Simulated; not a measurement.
**CuI (CsCl type): optics runs under varied settings**

Aim: run 3 optics inputs for CuI (CsCl type) as typed, and read from each log whether it ends well.

Program: an electronic-structure code. Level of theory: plane waves, PAW; the settings change from run to run, as each input shows. These are calculated values, not measurements.

1 further run of the same task is left out (it didn't finish). Runs told in other sessions of the task aren't counted.

**1. The structure to begin with**

The structure is cubic, space group Pm-3m (No. 221). The conventional cell has a = 3.661 Å, b = 3.661 Å, c = 3.661 Å, α = 90.00°, β = 90.00°, γ = 90.00°. Cu (site symmetry m-3m) is surrounded by 8 I at 3.17 Å. Around I (site symmetry m-3m) lie 8 Cu at 3.17 Å.

Coordinates:

```cif
data_structure
_symmetry_space_group_name_H-M 'Pm-3m'
_symmetry_Int_Tables_number 221
_cell_length_a 3.6614
_cell_length_b 3.6614
_cell_length_c 3.6614
_cell_angle_alpha 90.000
_cell_angle_beta 90.000
_cell_angle_gamma 90.000
_cell_volume 49.08
loop_
_atom_site_label
_atom_site_type_symbol
_atom_site_symmetry_multiplicity
_atom_site_Wyckoff_symbol
_atom_site_fract_x
_atom_site_fract_y
_atom_site_fract_z
_atom_site_occupancy
Cu1 Cu 1 a 0.00000 0.00000 0.00000 1
I1 I 1 b 0.50000 0.50000 0.50000 1
```

The cell was relaxed beforehand with r2SCAN; those runs aren't shown. No spin polarisation is used; should the compound be magnetic, its bands and low-energy spectrum would differ. No run includes spin-orbit coupling, which matters for I.

For scale, an earlier run with the standard settings (PBE, 6×6×6, gaussian width 0.1 eV, scissors 0 eV) gave tallest peak of ε₂: 24.4 at 0.10 eV.

**2. Input 1**

Contents of input.yaml:

```yaml
crystal:
  lattice:
    - [3.6613896411, 0.0, 0.0]
    - [0.0, 3.6613896411, 0.0]
    - [0.0, 0.0, 3.6613896411]
  atoms:
    - { symbol: Cu, position: [0.0, 0.0, 0.0] }
    - { symbol: I, position: [0.5, 0.5, 0.5] }
kpoints:
  mp_grid: { grid: [4, 4, 4] }
hamiltonian:
  xc: pbe
scf:
  occupations: { method: fermi_dirac, width: 0.02 }
output:
  optics:
    e_range: [0.5, 10]
    de: 40
    sigma: 0.15
    scissors: 0
    scheme: gaussian
    drude_damping: 0.2
    bands: { spectra_wanted_up_to: 10 }
```

Started as:

```console
> dft run input.yaml --threads 4 --pin off --max-ram 3686MiB --backend cpu --events-out ev --progress --plain --runs-dir out
```

The program printed, shortened:

```text
Warning: RAYON_NUM_THREADS=4 ignored (pool sized by the plan → 4); use --threads N
[...]
Pseudopotentials: kind: paw
Pseudopotential: Cu, paw, valence charge 19, recommended cutoff 420 eV (normal), Cu.paw
Pseudopotential: I, paw, valence charge 17, recommended cutoff 420 eV (normal), I.paw
Functional definition: PBE
[...]
Crystal: 2 atoms, lattice volume = 49.084 Å³
Basis set: ecut = 420 eV, 949 PW (Γ)
Bands: 22, of which v1, the nominal top of the filled ones, is band 18 counted from 1 (17 counted from 0)
Symmetry: 48 space group operations
Space group: Pm-3m (ITA 221), of the structure as read, at distance tolerance 3.7e-5 Å
k-points: 10 of 64
[...]
SCF iter   1: F=—  HF=-14136.874101 eV  |F-HF|=—  |Δ(HF+E_count)|=         —  Δρ=4.97e-3  dr2=7.54e-3  ethr=1.77e-3  ⟨swp⟩=5.8  Hψ=1037  notcnv=0
[...]
SCF iter  10: F=-14136.872108 eV  HF=-14136.872108 eV  |F-HF|=1.82e-12  |Δ(HF+E_count)|=  1.27e-11  Δρ=3.11e-8  dr2=2.95e-13  ethr=1.00e-12  ⟨swp⟩=3.6  Hψ=645  notcnv=0
[...]
NSCF: frozen V_eff on 10 k-points
[...]
SCF converged after 10 iterations
Free energy (F): -14136.872108 eV
[...]
E sigma→0 (E₀):  -14136.870077 eV
Entropy (-TS):   -0.004062 eV (-2.031 meV/atom)
Fermi energy:    9.802835 eV
[...]
--- Band table (eV; the first three rows and the last of 10) ---
  k-point 0: bands = ["-101.5572", "-58.9804", "-58.9804", "-58.9804", "-35.3185", "-35.3185", "-35.3099", "-35.3099", "-35.3099", "-3.9730", "7.8436", "7.8436", "8.2454", "8.2454", "8.2454", "8.2473", "8.2473", "8.2473", "9.4237", "15.3405", "15.3405", "19.9276"]
[...]
```

It took 4.1 s on 4 threads of Arm Neoverse V1, shared host; peak memory 0.61 GiB.

Diagnosis: The run ended without an error, but left no usable result. The energy step is wider than the whole range. To mend it, take a step of about 0.05 eV.

**3. Input 2**

Contents of input.yaml:

```yaml
crystal:
  lattice:
    - [3.6613896411, 0.0, 0.0]
    - [0.0, 3.6613896411, 0.0]
    - [0.0, 0.0, 3.6613896411]
  atoms:
    - { symbol: Cu, position: [0.0, 0.0, 0.0] }
    - { symbol: I, position: [0.5, 0.5, 0.5] }
kpoints:
  mp_grid: { grid: [6, 6, 6] }
hamiltonian:
  xc: pbe
scf:
  occupations: { method: fermi_dirac, width: 0.02 }
output:
  optics:
    e_range: [0, 15]
    de: 0.2
    sigma: 0.4
    scissors: 0
    scheme: gaussian
    drude_damping: 0.02
    bands: auto
  write_density: true
  write_potential: true
  elf: true
  volumetric_format: npy
```

Started as:

```console
> dft run input.yaml --threads 4 --pin off --max-ram 3686MiB --backend cpu --events-out ev --progress --plain --runs-dir out
```

The program printed:

```text
Warning: RAYON_NUM_THREADS=4 ignored (pool sized by the plan → 4); use --threads N
Engine: dft, aarch64-unknown-linux-gnu
Pseudopotentials: kind: paw
Pseudopotential: Cu, paw, valence charge 19, recommended cutoff 420 eV (normal), Cu.paw
Pseudopotential: I, paw, valence charge 17, recommended cutoff 420 eV (normal), I.paw
Functional definition: PBE
  parameter kappa = 0.804
  parameter beta = 0.06672455060314922
  exchange = pbe_x(kappa = kappa, mu = beta*pi^2/3)
  correlation = pbe_c(beta = beta)
Crystal: 2 atoms, lattice volume = 49.084 Å³
Basis set: ecut = 420 eV, 949 PW (Γ)
Bands: 22, of which v1, the nominal top of the filled ones, is band 18 counted from 1 (17 counted from 0)
Symmetry: 48 space group operations
Space group: Pm-3m (ITA 221), of the structure as read, at distance tolerance 3.7e-5 Å
k-points: 20 of 216
Non-local potential: Cu, projectors of the file, l = 0: 3, l = 1: 2, l = 2: 3, l = 3: 1
Non-local potential: I, projectors of the file, l = 0: 2, l = 1: 2, l = 2: 2, l = 3: 2
PAW form: soft (Blöchl's): semilocal exchange-correlation on the pseudo side does not see the compensation charge
PAW one-centre angular grid: Cu, 590 points (default); XC on 64 Gauss nodes
PAW one-centre angular grid: I, 590 points (default); XC on 64 Gauss nodes
Initial density: superposition of atomic densities (neutral atoms: chi_scale 0, normalization atom), corrected by the library's trained network
Initial wavefunctions: pseudopotential atomic-orbital guess
Functional: x = pbe(κ = 0.804, μ = 0.2195149727645171), c = pbe(β = 0.06672455060314922)
SCF iter   1: F=—  HF=-14136.945442 eV  |F-HF|=—  |Δ(HF+E_count)|=         —  Δρ=6.58e-3  dr2=1.20e-2  ethr=1.77e-3  ⟨swp⟩=5.8  Hψ=2086  notcnv=0
preconditioner: auto → Kerker (q_TF=auto, 2.591 Å⁻¹)  [metal: Δε(μ)=0.050 eV  Ē_g=8.332 eV  σ=0.020 eV  W_gap=0.49  n_scr=18 (ndim 8)  ℏωp=22.5 eV  f_vac=0.000  D(μ)=1.61/eV (n_scr^D=18)]
SCF iter   2: F=—  HF=-14136.944063 eV  |F-HF|=—  |Δ(HF+E_count)|=   1.38e-3  Δρ=3.02e-3  dr2=2.79e-3  ethr=3.34e-5  ⟨swp⟩=2.5  Hψ=916  notcnv=0
preconditioner: auto → Resta (q_TF=auto, 2.591 Å⁻¹)  ε∞=8.4  [insulator: Δε(μ)=0.058 eV  Ē_g=8.270 eV  σ=0.020 eV  W_gap=0.54  n_scr=18 (ndim 8)  ℏωp=22.5 eV  f_vac=0.000  D(μ)=1.52/eV (n_scr^D=6)  ε∞_Penn≈8.4]
SCF iter   3: F=—  HF=-14136.942822 eV  |F-HF|=—  |Δ(HF+E_count)|=   1.24e-3  Δρ=2.08e-3  dr2=1.35e-3  ethr=7.76e-6  ⟨swp⟩=2.0  Hψ=878  notcnv=0
SCF iter   4: F=—  HF=-14136.942557 eV  |F-HF|=—  |Δ(HF+E_count)|=   2.65e-4  Δρ=5.50e-4  dr2=1.20e-4  ethr=3.74e-6  ⟨swp⟩=1.8  Hψ=489  notcnv=0
SCF iter   5: F=—  HF=-14136.942544 eV  |F-HF|=—  |Δ(HF+E_count)|=   1.27e-5  Δρ=1.05e-4  dr2=4.79e-6  ethr=3.32e-7  ⟨swp⟩=2.0  Hψ=604  notcnv=0
SCF iter   6: F=—  HF=-14136.942541 eV  |F-HF|=—  |Δ(HF+E_count)|=   3.21e-6  Δρ=2.00e-5  dr2=2.70e-7  ethr=1.33e-8  ⟨swp⟩=2.3  Hψ=610  notcnv=0
SCF iter   7: F=—  HF=-14136.942537 eV  |F-HF|=—  |Δ(HF+E_count)|=   4.24e-6  Δρ=9.57e-6  dr2=2.82e-8  ethr=7.50e-10  ⟨swp⟩=2.0  Hψ=617  notcnv=0
SCF iter   8: F=—  HF=-14136.942537 eV  |F-HF|=—  |Δ(HF+E_count)|=   1.09e-8  Δρ=3.66e-6  dr2=4.89e-9  ethr=7.84e-11  ⟨swp⟩=2.5  Hψ=669  notcnv=0
SCF iter   9: F=—  HF=-14136.942537 eV  |F-HF|=—  |Δ(HF+E_count)|=  4.69e-10  Δρ=8.65e-7  dr2=2.89e-10  ethr=1.36e-11  ⟨swp⟩=1.9  Hψ=510  notcnv=0
SCF iter  10: F=-14136.942537 eV  HF=-14136.942537 eV  |F-HF|=0.00e0  |Δ(HF+E_count)|=  5.82e-11  Δρ=8.87e-8  dr2=2.91e-12  ethr=1.00e-12  ⟨swp⟩=3.0  Hψ=1587  notcnv=0
SCF 1 converged in 10 iterations: F = -14136.942537 eV  dr2 = 2.91e-12
NSCF: frozen V_eff on 20 k-points
Optics k sum: 0 of 20 k-points
[...]
output.optics: what the bands over the 82 summed would add to eps1, eps2 and the energy-loss function is held between a lower and an upper bound (4 Lanczos steps). eps1, eps2 and their loss function (loss_summed_bands) are given on every row as the summed bands alone make them. Along an axis, on a row where the two bounds hold the loss function to about 1 % of the greater of itself and 0.5 % of |1/eps|, its cell (loss_completed) is given, with the completed eps1 and eps2 that it is formed of (a cell that is left empty reads nan in the table and null in the record). The two bounds hold it so along every axis on all 75 rows up to 15.000 eV. The run works to bound the rows up to 41.341 eV and no higher ones: a peak of the loss function over that energy may be left empty with no warning. To have the run work for it, set output.optics.bands.spectra_wanted_up_to to a higher energy. perfect_screening_sum, loss_f_sum_n_eff and, beside carriers, perfect_screening_limit are those of loss_summed_bands: over the bounded function the two sums would run over rows that are not all bounded, and lack what the bands left out lay past the top of the energy grid. Bounded is said of the bands left out alone, which are those that the basis at basis.ecutwfc holds: it says nothing of that cutoff, of the k-point mesh, of what the sum inside its cells errs by (eps2_relative_error), of the factors of all_electron_strengths, nor of how far the SCF is converged. The bands left out are taken at the k-points, and what their mean over the points' cells stands off that by is in neither bound: the run's estimate of it, which the test of a row counts in, is 0.01 % of |eps| at the most among the values given; where the mean stood off by over 0.5 % the points' spread read 0.1 to 3 times that
SCF converged after 10 iterations
Free energy (F): -14136.942537 eV
Harris-Foulkes:  -14136.942537 eV  (|F-HF|=0.00e0)
Internal energy: -14136.940685 eV  (E = F + TS)
E sigma→0 (E₀):  -14136.941611 eV
Entropy (-TS):   -0.001851 eV (-0.926 meV/atom)
Fermi energy:    9.797158 eV
--- Per-component energies (eV) ---
  E_band       = -793.153709
  E_kinetic    = 488.799390
  E_local      = -6716.583552  (includes V_loc(G=0)·N_el)
  E_nonlocal   = 318.551258
  E_hartree    = 3127.660073
  E_xc         = -213.976658
  E_vxc        = -239.221980  (∫ρ·V_xc dr)
  E_paw        = -6496.133837  (= ΣΔE_a)
  E_vpaw       = -900.019145  (= ΣTr[D̂ρ^β])
  E_aug_tail   = 0.000238  (compensation charges beyond the density's cutoff)
  E_ewald      = -4645.257597
  E_smearing   = -0.001851  (= −TS)
  E_closure    = 0.000000  (closes the sum)
  Σ components = -14136.942537   (vs F -14136.942537, Δ=0.00e0)
--- Band table (eV; the first three rows and the last of 20) ---
  k-point 0: bands = ["-101.5182", "-58.9433", "-58.9433", "-58.9433", "-35.3242", "-35.3242", "-35.3162", "-35.3162", "-35.3162", "-3.9745", "7.8690", "7.8690", "8.2469", "8.2469", "8.2469", "8.2750", "8.2750", "8.2750", "9.4244", "15.3404", "15.3404", "19.9299"]
  k-point 1: bands = ["-101.5182", "-58.9434", "-58.9433", "-58.9433", "-35.3242", "-35.3230", "-35.3165", "-35.3165", "-35.3162", "-3.8147", "6.3356", "7.8618", "7.8618", "7.8932", "8.1114", "8.2791", "8.8414", "8.8414", "10.7052", "15.5050", "16.3032", "18.7206"]
  k-point 2: bands = ["-101.5182", "-58.9436", "-58.9433", "-58.9433", "-35.3242", "-35.3205", "-35.3170", "-35.3170", "-35.3161", "-3.4482", "4.4736", "7.6347", "7.6347", "7.9419", "8.2874", "8.3190", "9.5001", "9.5001", "11.9616", "15.4249", "15.9449", "16.9400"]
  k-point 19: bands = ["-101.5182", "-58.9436", "-58.9436", "-58.9436", "-35.3184", "-35.3184", "-35.3184", "-35.3165", "-35.3165", "-2.0143", "5.6419", "5.6419", "5.6419", "8.4239", "8.4239", "9.0897", "9.0897", "9.0897", "11.6442", "11.6442", "11.6442", "11.7740"]
```

It took 25 s on 4 threads of Arm Neoverse V1, shared host; peak memory 0.74 GiB.

optics.tsv begins:

```
# eps2_relative_error = 0.0005
# drude_weight_relative_error = 0.0075
# drude_damping_ev = 2e-2
# drude_plasma_energy_squared_ev2(xx yy zz xy xz yz) = 5.361956 5.361956 5.361956 0.000000 0.000000 0.000000
# drude_plasma_energy_ev(xx yy zz) = 2.315590 2.315590 2.315590
# f_sum_n_eff(xx yy zz) = 26.270825 26.270825 26.270825 of n_electrons = 36.000000
# n_bands = 82
# n_bands_set_by = photon_energy
# valid_up_to_ev = 54.662337
```

The dielectric function from optics.tsv (isotropic), one row in 5 (narrow peaks fall between the rows):

```csv
E (eV),ε₂ xx,ε₁ xx
0.20,18.44,-114.93
1.20,2.50,9.92
2.20,10.17,9.59
3.20,9.16,3.43
4.20,6.68,6.52
5.20,10.93,0.67
6.20,6.34,-0.70
7.20,5.33,-1.71
8.20,4.25,-1.44
9.20,3.00,-1.85
10.20,1.89,-1.39
11.20,1.38,-1.07
12.20,1.13,-0.52
13.20,0.99,-0.36
14.20,0.84,-0.16
```

Tallest peaks of ε₂: 10.8 at 2.80 eV, 11.5 at 5.00 eV, 6.3 at 6.60 eV. At the low end of the range, 0.20 eV, ε₂ stands higher still (18.4). The bands are partly filled, so the low end hangs on the mesh and the damping.

**4. Input 3**

Contents of input.yaml:

```yaml
crystal:
  lattice:
    - [3.6613896411, 0.0, 0.0]
    - [0.0, 3.6613896411, 0.0]
    - [0.0, 0.0, 3.6613896411]
  atoms:
    - { symbol: Cu, position: [0.0, 0.0, 0.0] }
    - { symbol: I, position: [0.5, 0.5, 0.5] }
kpoints:
  mp_grid: { grid: [4, 4, 4] }
hamiltonian:
  xc: pbe
scf:
  occupations: { method: fermi_dirac, width: 0.02 }
output:
  optics:
    e_range: [0, 10]
    de: 0.2
    sigma: 0.03
    scissors: 0
    scheme: gaussian
    drude_damping: 0.05
    bands: { spectra_wanted_up_to: 10 }
    kdotp_interpolation: "off"
```

Started as:

```console
> dft run input.yaml --threads 4 --pin off --max-ram 3686MiB --backend cpu --events-out ev --progress --plain --runs-dir out
```

The program printed:

```text
Warning: RAYON_NUM_THREADS=4 ignored (pool sized by the plan → 4); use --threads N
Engine: dft, aarch64-unknown-linux-gnu
Pseudopotentials: kind: paw
Pseudopotential: Cu, paw, valence charge 19, recommended cutoff 420 eV (normal), Cu.paw
Pseudopotential: I, paw, valence charge 17, recommended cutoff 420 eV (normal), I.paw
Functional definition: PBE
  parameter kappa = 0.804
  parameter beta = 0.06672455060314922
  exchange = pbe_x(kappa = kappa, mu = beta*pi^2/3)
  correlation = pbe_c(beta = beta)
Crystal: 2 atoms, lattice volume = 49.084 Å³
Basis set: ecut = 420 eV, 949 PW (Γ)
Bands: 22, of which v1, the nominal top of the filled ones, is band 18 counted from 1 (17 counted from 0)
Symmetry: 48 space group operations
Space group: Pm-3m (ITA 221), of the structure as read, at distance tolerance 3.7e-5 Å
k-points: 10 of 64
Non-local potential: Cu, projectors of the file, l = 0: 3, l = 1: 2, l = 2: 3, l = 3: 1
Non-local potential: I, projectors of the file, l = 0: 2, l = 1: 2, l = 2: 2, l = 3: 2
PAW form: soft (Blöchl's): semilocal exchange-correlation on the pseudo side does not see the compensation charge
PAW one-centre angular grid: Cu, 590 points (default); XC on 64 Gauss nodes
PAW one-centre angular grid: I, 590 points (default); XC on 64 Gauss nodes
Initial density: superposition of atomic densities (neutral atoms: chi_scale 0, normalization atom), corrected by the library's trained network
Initial wavefunctions: pseudopotential atomic-orbital guess
Functional: x = pbe(κ = 0.804, μ = 0.2195149727645171), c = pbe(β = 0.06672455060314922)
SCF iter   1: F=—  HF=-14136.874101 eV  |F-HF|=—  |Δ(HF+E_count)|=         —  Δρ=4.97e-3  dr2=7.54e-3  ethr=1.77e-3  ⟨swp⟩=5.8  Hψ=1037  notcnv=0
preconditioner: auto → Resta (q_TF=auto, 2.591 Å⁻¹)  ε∞=8.4  [insulator: Δε(μ)=0.108 eV  Ē_g=8.289 eV  σ=0.020 eV  W_gap=0.71  n_scr=18 (ndim 8)  ℏωp=22.5 eV  f_vac=0.000  D(μ)=2.74/eV (n_scr^D=26)  ε∞_Penn≈8.4]
SCF iter   2: F=—  HF=-14136.872290 eV  |F-HF|=—  |Δ(HF+E_count)|=   1.81e-3  Δρ=1.22e-3  dr2=7.43e-4  ethr=2.09e-5  ⟨swp⟩=2.0  Hψ=417  notcnv=0
SCF iter   3: F=—  HF=-14136.872147 eV  |F-HF|=—  |Δ(HF+E_count)|=   1.43e-4  Δρ=1.04e-3  dr2=4.36e-4  ethr=2.06e-6  ⟨swp⟩=2.1  Hψ=346  notcnv=0
SCF iter   4: F=—  HF=-14136.872090 eV  |F-HF|=—  |Δ(HF+E_count)|=   5.69e-5  Δρ=1.80e-4  dr2=1.77e-5  ethr=1.21e-6  ⟨swp⟩=2.3  Hψ=284  notcnv=0
SCF iter   5: F=—  HF=-14136.872106 eV  |F-HF|=—  |Δ(HF+E_count)|=   1.58e-5  Δρ=6.80e-5  dr2=1.63e-6  ethr=4.92e-8  ⟨swp⟩=2.0  Hψ=325  notcnv=0
SCF iter   6: F=—  HF=-14136.872108 eV  |F-HF|=—  |Δ(HF+E_count)|=   1.86e-6  Δρ=7.02e-6  dr2=1.53e-8  ethr=4.54e-9  ⟨swp⟩=2.2  Hψ=316  notcnv=0
SCF iter   7: F=—  HF=-14136.872108 eV  |F-HF|=—  |Δ(HF+E_count)|=   3.15e-8  Δρ=5.13e-6  dr2=1.15e-8  ethr=4.25e-11  ⟨swp⟩=2.0  Hψ=403  notcnv=0
SCF iter   8: F=—  HF=-14136.872108 eV  |F-HF|=—  |Δ(HF+E_count)|=   1.97e-9  Δρ=8.89e-7  dr2=3.39e-10  ethr=3.19e-11  ⟨swp⟩=2.1  Hψ=291  notcnv=0
SCF iter   9: F=—  HF=-14136.872108 eV  |F-HF|=—  |Δ(HF+E_count)|=  3.09e-11  Δρ=2.71e-7  dr2=5.35e-11  ethr=1.00e-12  ⟨swp⟩=2.0  Hψ=360  notcnv=0
SCF iter  10: F=-14136.872108 eV  HF=-14136.872108 eV  |F-HF|=1.82e-12  |Δ(HF+E_count)|=  1.27e-11  Δρ=3.11e-8  dr2=2.95e-13  ethr=1.00e-12  ⟨swp⟩=3.6  Hψ=645  notcnv=0
SCF 1 converged in 10 iterations: F = -14136.872108 eV  dr2 = 2.95e-13
NSCF: frozen V_eff on 10 k-points
SCF converged after 10 iterations
Free energy (F): -14136.872108 eV
Harris-Foulkes:  -14136.872108 eV  (|F-HF|=1.82e-12)
Internal energy: -14136.868046 eV  (E = F + TS)
E sigma→0 (E₀):  -14136.870077 eV
Entropy (-TS):   -0.004062 eV (-2.031 meV/atom)
Fermi energy:    9.802835 eV
--- Per-component energies (eV) ---
  E_band       = -793.595499
  E_kinetic    = 488.852312
  E_local      = -6715.387407  (includes V_loc(G=0)·N_el)
  E_nonlocal   = 317.852622
  E_hartree    = 3126.628124
  E_xc         = -214.034682
  E_vxc        = -239.300489  (∫ρ·V_xc dr)
  E_paw        = -6495.521655  (= ΣΔE_a)
  E_vpaw       = -898.869019  (= ΣTr[D̂ρ^β])
  E_aug_tail   = 0.000237  (compensation charges beyond the density's cutoff)
  E_ewald      = -4645.257597
  E_smearing   = -0.004062  (= −TS)
  E_closure    = -0.000000  (closes the sum)
  Σ components = -14136.872108   (vs F -14136.872108, Δ=0.00e0)
--- Band table (eV; the first three rows and the last of 10) ---
  k-point 0: bands = ["-101.5572", "-58.9804", "-58.9804", "-58.9804", "-35.3185", "-35.3185", "-35.3099", "-35.3099", "-35.3099", "-3.9730", "7.8436", "7.8436", "8.2454", "8.2454", "8.2454", "8.2473", "8.2473", "8.2473", "9.4237", "15.3405", "15.3405", "19.9276"]
  k-point 1: bands = ["-101.5572", "-58.9806", "-58.9804", "-58.9804", "-35.3185", "-35.3160", "-35.3104", "-35.3104", "-35.3098", "-3.6390", "5.3115", "7.7109", "7.7109", "7.8916", "8.1873", "8.2536", "9.1653", "9.1653", "11.3398", "15.7025", "16.2926", "17.7688"]
  k-point 2: bands = ["-101.5573", "-58.9808", "-58.9803", "-58.9803", "-35.3184", "-35.3135", "-35.3110", "-35.3110", "-35.3098", "-3.2310", "3.7242", "7.5425", "7.5425", "7.9400", "8.2618", "8.3959", "9.8303", "9.8303", "13.2641", "13.7005", "16.1622", "16.1622"]
  k-point 9: bands = ["-101.5573", "-58.9807", "-58.9807", "-58.9807", "-35.3121", "-35.3121", "-35.3121", "-35.3108", "-35.3108", "-2.0130", "5.6382", "5.6382", "5.6382", "8.3947", "8.3947", "9.0646", "9.0646", "9.0646", "11.6454", "11.6454", "11.6454", "11.7697"]
```

It took 4 s on 4 threads of Arm Neoverse V1, shared host; peak memory 0.34 GiB.

The dielectric function from optics.tsv (isotropic), one row in 4 (narrow peaks fall between the rows):

```
E (eV)  ε₂ xx    ε₁ xx
  0.20  44.69  -164.22
  1.00   0.38    10.49
  1.80   0.98    11.78
  2.60  30.35    -4.91
  3.40  12.38     8.70
  4.20   3.62    24.45
  5.00   1.38    24.51
  5.80   7.16     7.71
  6.60   3.49    -5.63
  7.40   0.00    -6.33
  8.20   9.38     6.43
  9.00   0.11    -4.28
  9.80   0.48    -0.68
```

Tallest peaks of ε₂: 42.5 at 1.40 eV, 116.0 at 2.20 eV, 30.4 at 2.60 eV. The bands are partly filled, so the low end hangs on the mesh and the damping.

**5. How the runs ended**

| input | settings | ended | result | fault | time |
| --- | --- | --- | --- | --- | --- |
| 1 | PBE, 4×4×4, gaussian width 0.15 eV, scissors 0 eV | ended, no usable result |  | the energy step is wider than the whole range | 4.1 s |
| 2 | PBE, 6×6×6, gaussian width 0.4 eV, scissors 0 eV | converged | tallest peak of ε₂: 11.5 at 5.00 eV, under the rise at the low end (18.4 at 0.20 eV) (the range starts at 0.2 eV, above the onset) |  | 25 s |
| 3 | PBE, 4×4×4, gaussian width 0.03 eV, scissors 0 eV | converged | tallest peak of ε₂: 116.0 at 2.20 eV (the range starts at 0.2 eV, above the onset) (peaks narrower than the grid or mesh resolves) |  | 4 s |

1 ended, no usable result, 2 converged. These numbers test the settings; they aren't properties of the solid.
